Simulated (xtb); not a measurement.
# CrS2F2 (SMILES [F][Cr]([F])(=[S])=[S]): levels of theory compared

Aim: a comparison of 3 runs (GFN0-xTB, GFN1-xTB, GFN2-xTB) of CrS2F2. 

Program for the calculation: xtb 6.7.1.

6 further runs of the same task are left out: 2 that didn't finish, 4 set aside as unsound or not needed.

## Step 1: The structure to begin with

CrS2F2 has 5 atoms, charge 0, and is taken as a singlet. As SMILES, `[F][Cr]([F])(=[S])=[S]`. Geometry: a GFN2-xTB relaxation, a rough one for these elements and not checked as a minimum.

Bond lengths: Cr1–S2 2.067 Å, Cr1–S3 2.068 Å, Cr1–F4 1.698 Å, Cr1–F5 1.699 Å. Angles: S2–Cr1–S3 105.3°, S2–Cr1–F4 106.0°, S2–Cr1–F5 105.8°, S3–Cr1–F4 106.1°, S3–Cr1–F5 105.9°, F4–Cr1–F5 126.2°.

## Step 2: Energy and gradient at GFN0-xTB (run 1)

Contents of struc.xyz:

```xyz
5
CrS2F2
Cr    -0.159190     0.002160    -0.111460
S     -0.073230    -0.019470     1.953720
S      1.811290     0.009930    -0.738060
F     -0.794190     1.518390    -0.538670
F     -0.784680    -1.511010    -0.565540
```

Launch:

```sh
$ xtb struc.xyz --grad --chrg 0 -u 0 --gfn 0 > run.log
```

Standard output:

```text
* xtb version 6.7.1
[...]
          :  # basis functions                  38          :
[...]
          :  # electrons                        32          :
[...]
 Zeroth order Hamiltonian       ...        0 min,  0.000 sec ( 17.318%)
[...]
         ::                     SUMMARY                     ::
         :::::::::::::::::::::::::::::::::::::::::::::::::::::
         :: total energy             -16.823297669155 Eh    ::
         :: gradient norm              0.051053199721 Eh/a0 ::
         :: HOMO-LUMO gap              3.245942399572 eV    ::
         ::.................................................::
         :: H0 energy                -16.790869543825 Eh    ::
         :: repulsion energy           0.077283008255 Eh    ::
         :: electrostat energy        -0.108004389263 Eh    ::
         :: -> Gsolv                   0.000000000000 Eh    ::
         ::    -> Gsasa                0.000000000000 Eh    ::
         ::    -> Gshift               0.000000000000 Eh    ::
         :: dispersion energy         -0.001706744322 Eh    ::
         :: short-range corr.          0.000000000000 Eh    ::
         :: add. restraining           0.000000000000 Eh    ::
         :: total charge               0.000000000000 e     ::
         :::::::::::::::::::::::::::::::::::::::::::::::::::::
[...]
        16        2.0000           -0.4093272             -11.1384 (HOMO)
        17                         -0.2900410              -7.8924 (LUMO)
[...]
          | TOTAL ENERGY              -16.823297669155 Eh   |
          | GRADIENT NORM               0.051053199721 Eh/α |
          | HOMO-LUMO GAP               3.245942399572 eV   |
           -------------------------------------------------
[...]
```

Standard error:

```text
normal termination of xtb
```

Run time: 0.022 s. Hardware: 1 thread of Arm Neoverse V1, shared host.

## Step 3: Energy and forces at GFN1-xTB (run 2)

Contents of struc.tmol:

```
$coord
     -0.300825501779      0.004081808429     -0.210628873851  cr
     -0.138384644106     -0.036792967646      3.691995724204  s
      3.422842032273      0.018764980418     -1.394731263541  s
     -1.500801590917      2.869341250371     -1.017938771552  f
     -1.482830295471     -2.855395071571     -1.068715712521  f
$end
```

Launch:

```sh
$ xtb struc.tmol --grad --chrg 0 --gfn 1 --json > struc.out 2> xtb.err
```

Standard output:

```text
* xtb version 6.7.1
[...]
          :  # basis functions                  38          :
[...]
          :  # electrons                        32          :
[...]
          :  Hamiltonian                  GFN1-xTB          :
[...]
          :  net charge                          0          :
          :  unpaired electrons                  0          :
[...]
   *** convergence criteria satisfied after 22 iterations ***
[...]
         ::                     SUMMARY                     ::
         :::::::::::::::::::::::::::::::::::::::::::::::::::::
         :: total energy             -19.546373036920 Eh    ::
         :: gradient norm              0.055455686658 Eh/a0 ::
         :: HOMO-LUMO gap              1.246845943596 eV    ::
         ::.................................................::
         :: SCC energy               -19.593079757374 Eh    ::
         :: -> electrostatic           0.097980775515 Eh    ::
         :: repulsion energy           0.048938532265 Eh    ::
         :: dispersion energy         -0.002231811810 Eh    ::
         :: halogen bond corr.         0.000000000000 Eh    ::
         :: add. restraining           0.000000000000 Eh    ::
         :: total charge              -0.000000000000 e     ::
         :::::::::::::::::::::::::::::::::::::::::::::::::::::
[...]
        16        2.0000           -0.4929370             -13.4135 (HOMO)
        17                         -0.4471163             -12.1667 (LUMO)
[...]
          | TOTAL ENERGY              -19.546373036920 Eh   |
          | GRADIENT NORM               0.055455686658 Eh/α |
          | HOMO-LUMO GAP               1.246845943596 eV   |
           -------------------------------------------------
[...]
```

Standard error:

```text
normal termination of xtb
```

It took 0.026 s on 1 thread of Arm Neoverse V1, shared host.

## Step 4: Energy and gradient at GFN2-xTB (run 3)

Contents of .CHRG:

```
0
```

Contents of .UHF:

```
0
```

Contents of geom.xyz:

```xyz
5
CrF2S2
Cr    -0.15919     0.00216    -0.11146
S     -0.07323    -0.01947     1.95372
S      1.81129     0.00993    -0.73806
F     -0.79419     1.51839    -0.53867
F     -0.78468    -1.51101    -0.56554
```

Launch:

```sh
$ xtb --grad --json --gfn 2 -- geom.xyz | tee xtb.out
```

Standard output:

```text
* xtb version 6.7.1
[...]
          :  # basis functions                  38          :
[...]
          :  # electrons                        32          :
[...]
          :  Hamiltonian                  GFN2-xTB          :
[...]
          :  net charge                          0          :
          :  unpaired electrons                  0          :
[...]
   *** convergence criteria satisfied after 24 iterations ***
[...]
         ::                     SUMMARY                     ::
         :::::::::::::::::::::::::::::::::::::::::::::::::::::
         :: total energy             -18.127631527675 Eh    ::
         :: gradient norm              0.000524587196 Eh/a0 ::
         :: HOMO-LUMO gap              1.223548102270 eV    ::
         ::.................................................::
         :: SCC energy               -18.175246799597 Eh    ::
         :: -> isotropic ES            0.046390665560 Eh    ::
         :: -> anisotropic ES         -0.004641314609 Eh    ::
         :: -> anisotropic XC          0.003464974567 Eh    ::
         :: -> dispersion             -0.004310550120 Eh    ::
         :: repulsion energy           0.047615271922 Eh    ::
         :: add. restraining           0.000000000000 Eh    ::
         :: total charge              -0.000000000000 e     ::
         :::::::::::::::::::::::::::::::::::::::::::::::::::::
[...]
        16        2.0000           -0.4336854             -11.8012 (HOMO)
        17                         -0.3887208             -10.5776 (LUMO)
[...]
          | TOTAL ENERGY              -18.127631527675 Eh   |
          | GRADIENT NORM               0.000524587196 Eh/α |
          | HOMO-LUMO GAP               1.223548102270 eV   |
           -------------------------------------------------
[...]
```

Standard error:

```text
normal termination of xtb
```

Run time: 0.03 s. Hardware: 1 thread of Arm Neoverse V1, shared host.

## Step 5: Overview of the runs

```tsv
run	level	energy (Eh)	dipole moment (D)	HOMO energy (eV)	LUMO energy (eV)	wall time
1	GFN0-xTB	-16.823298	9.91	-11.14	-7.89	0.022 s
2	GFN1-xTB	-19.546373	0.12	-13.41	-12.17	0.026 s
3	GFN2-xTB	-18.127632	1.81	-11.80	-10.58	0.03 s
```

## Step 6: What came out

| quantity | value |
| --- | --- |
| run 3: total energy | -18.12763 Eh |
| run 3: dipole moment | 1.81 D |
| run 3: HOMO energy | -11.80 eV |
| run 3: LUMO energy | -10.58 eV |
| run 3: HOMO–LUMO gap | 1.22 eV |
| run 3: dispersion energy | -11.32 kJ/mol |
| run 3: largest force on an atom | 0.020 eV/Å |
| run 3: mean polarisability (D4 model) | 80.4 bohr³ |

What this shows: The dipole moment (its size) runs from 0.12 D (GFN1-xTB) to 9.91 D (GFN0-xTB). The two dipoles point in opposite directions. The HOMO–LUMO gap runs from 1.22 eV (GFN2-xTB) to 3.25 eV (GFN0-xTB). Force-field and semi-empirical energies have zeros of their own, so their totals don't compare. All runs together took 0.078 s, the longest 0.03 s.
